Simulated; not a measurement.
**K16Hg4As8, 28 atoms: how the time falls with more hardware**

To be measured: the time of a single point at PBE on K16Hg4As8, and how the time changes with the share of the machine.

Program: an electronic-structure code (single point, PBE, LAPW). Host: AMD EPYC 7R13 (Zen 3), 96 cores, 96 hardware threads, 1656 GiB, 8 × H100 80GB HBM3, 81559 MiB; it was booked for these runs alone, one at a time. Each run is timed once from launch to exit, start-up included.

### Step 1. The job

The cell holds 28 atoms in 1069 Å³, 2×2×1 copies of a database cell, with the atoms displaced at random so that no symmetry is left.

### Step 2. Baseline

File input.yaml:

```yaml
crystal:
  lattice:
    - [5.763148, 3.327356, 18.576314]
    - [-5.763148, 3.327356, 18.576314]
    - [0.000000, -3.327356, 9.288157]
  atoms:
    - { symbol: K, position: [0.103965, 0.106260, 0.211688] }
    - { symbol: K, position: [0.399333, 0.396432, 0.797370] }
    - { symbol: K, position: [0.196167, 0.193430, 0.395123] }
    - { symbol: K, position: [0.305000, 0.302934, 0.609618] }
    - { symbol: Hg, position: [-0.001643, -0.000986, 0.004123] }
    - { symbol: As, position: [0.455239, 0.459228, 0.909759] }
    - { symbol: As, position: [0.046260, 0.044996, 0.082066] }
    - { symbol: K, position: [0.104386, 0.605099, 0.212773] }
    - { symbol: K, position: [0.393743, 0.898768, 0.798415] }
    - { symbol: K, position: [0.192809, 0.695536, 0.395104] }
    - { symbol: K, position: [0.302084, 0.807122, 0.602644] }
    - { symbol: Hg, position: [0.000824, 0.503766, -0.000656] }
    - { symbol: As, position: [0.457006, 0.951953, 0.908459] }
    - { symbol: As, position: [0.044031, 0.546974, 0.089045] }
    - { symbol: K, position: [0.606021, 0.104087, 0.205398] }
    - { symbol: K, position: [0.896824, 0.397090, 0.791778] }
    - { symbol: K, position: [0.696451, 0.192890, 0.390338] }
    - { symbol: K, position: [0.807379, 0.304694, 0.611941] }
    - { symbol: Hg, position: [0.500240, -0.002934, 0.007584] }
    - { symbol: As, position: [0.954858, 0.456826, 0.897130] }
    - { symbol: As, position: [0.547369, 0.043509, 0.084648] }
    - { symbol: K, position: [0.603265, 0.605671, 0.199233] }
    - { symbol: K, position: [0.898010, 0.892743, 0.796438] }
    - { symbol: K, position: [0.694704, 0.696636, 0.391484] }
    - { symbol: K, position: [0.803381, 0.804405, 0.613134] }
    - { symbol: Hg, position: [0.498873, 0.499643, -0.005340] }
    - { symbol: As, position: [0.956572, 0.960748, 0.914842] }
    - { symbol: As, position: [0.545467, 0.542059, 0.088228] }
kpoints:
  mp_grid: { grid: [3, 3, 5] }
hamiltonian:
  xc: pbe
  pseudopotentials: { kind: all_electron, lapw: {} }
scf:
  occupations: { method: gaussian, width: 0.02 }
output: { eigenvalues: true }
```

Launch:

```sh
$ dft run input.yaml --backend cuda --devices 8 --events-out ev --progress --plain --runs-dir out
```

What it wrote, shortened:

```text
LAPW: plane waves up to 10.808 Å⁻¹, error target 2.5e-4 eV per atom; small_component_spin mean_spin; K in spheres of 1.191 Å, 17 of its electrons in bands, Dirac shells []; As in spheres of 1.126 Å, 23 of its electrons in bands, Dirac shells []; Hg in spheres
GPUs: using 8 of 8 available (devices: 8).
k-points: dealt over 8 devices, a pool of host workers to each (8+8+8+8+8+8+8+8)
[...]
Pseudopotentials: kind: all_electron
Pseudopotential: K, LAPW, valence charge 17, lapw/all_electron/scalar/gaussian/K, Koelling and Harmon's equation, gaussian nucleus
Pseudopotential: Hg, LAPW, valence charge 50, lapw/all_electron/scalar/gaussian/Hg, Koelling and Harmon's equation, gaussian nucleus
Pseudopotential: As, LAPW, valence charge 23, lapw/all_electron/scalar/gaussian/As, Koelling and Harmon's equation, gaussian nucleus
Functional definition: PBE
[...]
device memory: the entry about to start is reckoned to put 40.97 GiB on the device at index 1 of the run's devices, which reports 78.63 GiB free (of the 8 devices that it runs on, the one named has the least room for its share)
GPU FFT provider: cuFFT
GPU libraries: cuBLAS 13.8.2, cuFFT 12.4.0, cuSOLVER 12.3.4
Crystal: 28 atoms, lattice volume = 1068.661 Å³
Basis set: ecut = 445.09417992679755 eV, 22761 PW (Γ), FFT grids on a1−2a3, a2−2a3, a3, exchange–correlation at level 2
Bands: 394, of which v1, the nominal top of the filled ones, is band 328 counted from 1 (327 counted from 0)
Symmetry: 1 space group operations
Space group: P1 (ITA 1), of the structure as read, at distance tolerance 1.0e-4 Å
[...]
GPU buffer pool allocated for 460800 grid points (all kernels)
GPU transforms: local potential and band sums: pruned to the plane-wave sphere, on 80×80×72
[...]
SCF iter   1: F=—  HF=-2889686.921755 eV  |F-HF|=—  |Δ(HF+E_count)|=         —  Δρ=2.88e-2  dr2=3.58e1  ethr=5.45e-3  ⟨swp⟩=2.0  Hψ=55159  notcnv=0
[...]
the basis was enlarged: its passes take 4.8 MiB over the memory plan, 3 of 3 planned eigensolver slots
[...]
SCF iter  13: F=-2889676.782097 eV  HF=-2889676.782097 eV  |F-HF|=5.45e-8  |Δ(HF+E_count)|=   2.38e-7  Δρ=1.12e-6  dr2=3.10e-8  ethr=6.19e-11 (applied; sched 1.56e-11)  ⟨swp⟩=3.0  Hψ=25761  notcnv=0
[...]
SCF converged after 13 iterations
Free energy (F): -2889676.782097 eV
[...]
E sigma→0 (E₀):  -2889676.782097 eV
Fermi energy:    5.446070 eV
[...]
  Basis errors (estimates in eV, not in F): energy 1.0e-4 per atom: plane waves 9.1e-5 (4.8e-5 summed), levels above the bands 0.0e0, relativity 8.8e-9, radial functions 9.7e-6, core shells 3.2e-8; eigenvalues (radial functions only) 5.8e-5; not estimated: ang
--- Band table (eV; the first three rows and the last of 23) ---
  k-point 0: bands = ["-567.8543", "-567.8540", "-567.8335", "-567.8332", "-567.8316", "-567.8313", "-567.8158", "-567.8116", "-567.8115", "-567.7830", "-567.7818", "-567.7690", "-343.5713", "-343.5604", "-343.5395", "-343.5178", "-343.5058", "-343.5045", "-34
[...]
```

Wall time 31 s, CPU time 8.1 min, peak memory 17 GiB, 29 GiB on the fullest card, 13 SCF iterations in all (8 GPUs, 96 threads).

Size of the job: 23 k-points, 22761 plane waves, 394 bands, 656 valence electrons, 1 symmetry operation.

Where the time went (the program's own counters):

| phase | seconds | share of the wall time |
| --- | --- | --- |
| diag | 13 | 43 % |
| potential | 3 | 10 % |
| basis_audit | 2.2 | 7 % |
| density | 1.6 | 5 % |
| published_bands | 1.2 | 4 % |

### Step 3. On 2 GPUs, 96 threads

input.yaml is that of step 2.

Launch:

```sh
$ dft run input.yaml --backend cuda --devices 2 --events-out ev --progress --plain --runs-dir out
```

What it wrote, shortened:

```text
LAPW: plane waves up to 10.808 Å⁻¹, error target 2.5e-4 eV per atom; small_component_spin mean_spin; K in spheres of 1.191 Å, 17 of its electrons in bands, Dirac shells []; As in spheres of 1.126 Å, 23 of its electrons in bands, Dirac shells []; Hg in spheres
GPUs: using 2 of 8 available (devices: 2); idle: GPUs 2, 3, 4, 5, 6, 7 (numbered from 0).
k-points: dealt over 2 devices, a pool of host workers to each (48+48)
[...]
[... 5 set-up lines as earlier in the session ...]
[...]
WARN: concurrent solve slots capped 23 → 11 for the devices: at 23 slots the entry is reckoned to put 143.46 GiB on the device at index 1 of the run's devices, which reports 78.63 GiB free (of the 2 devices that it runs on, the one named has the least room for
[...]
GPU transforms: local potential and band sums: pruned to the plane-wave sphere, on 80×80×72
[...]
SCF iter   1: F=—  HF=-2889686.921755 eV  |F-HF|=—  |Δ(HF+E_count)|=         —  Δρ=2.88e-2  dr2=3.58e1  ethr=5.45e-3  ⟨swp⟩=2.0  Hψ=55159  notcnv=0
[...]
WARN: exchange-correlation is evaluated on the CPU from here on, because its sums want 1.06 GiB on a GPU and the run's memory plan leaves 289.4 MiB there, with room kept for a minimisation. The results stand, and their last digits can differ from those of a ru
[...]
the basis was enlarged: its passes take 4.8 MiB over the memory plan, 6 of 6 planned eigensolver slots
[...]
SCF iter  13: F=-2889676.782097 eV  HF=-2889676.782097 eV  |F-HF|=5.45e-8  |Δ(HF+E_count)|=   2.42e-7  Δρ=1.12e-6  dr2=3.10e-8  ethr=6.19e-11 (applied; sched 1.56e-11)  ⟨swp⟩=3.0  Hψ=25761  notcnv=0
[...]
SCF converged after 13 iterations
Free energy (F): -2889676.782097 eV
[...]
E sigma→0 (E₀):  -2889676.782097 eV
Fermi energy:    5.446070 eV
[...]
  Basis errors (estimates in eV, not in F): energy 1.0e-4 per atom: plane waves 9.1e-5 (4.8e-5 summed), levels above the bands 0.0e0, relativity 8.8e-9, radial functions 9.7e-6, core shells 3.2e-8; eigenvalues (radial functions only) 5.8e-5; not estimated: ang
--- Band table (eV; the first three rows and the last of 23) ---
[... band rows left out ...]
[...]
```

Wall time 64 s, CPU time 15 min, peak memory 13 GiB, 54 GiB on the fullest card, 13 SCF iterations in all (2 GPUs, 96 threads).

### Step 4. Speed-up with more GPUs

| GPUs | wall time | speed-up | efficiency | CPU time |
| --- | --- | --- | --- | --- |
| 2 | 64 s | 1 | 100 % | 15 min |
| 8 | 31 s | 2.1 | 52 % | 8.1 min |

### Step 5. Outcome

```
                 quantity                       value
                reference  31 s on 8 GPUs, 96 threads
        fastest over GPUs                   31 s on 8
speed-up from 2 to 8 GPUs        2.1 (52 % efficient)
```

What this shows: Going from 2 to 8 GPUs cuts the time by a factor of 2.1, 52 % of the ideal. In the reference run the eigensolver takes 43 % of the time. The figures hold for this build, input and host.
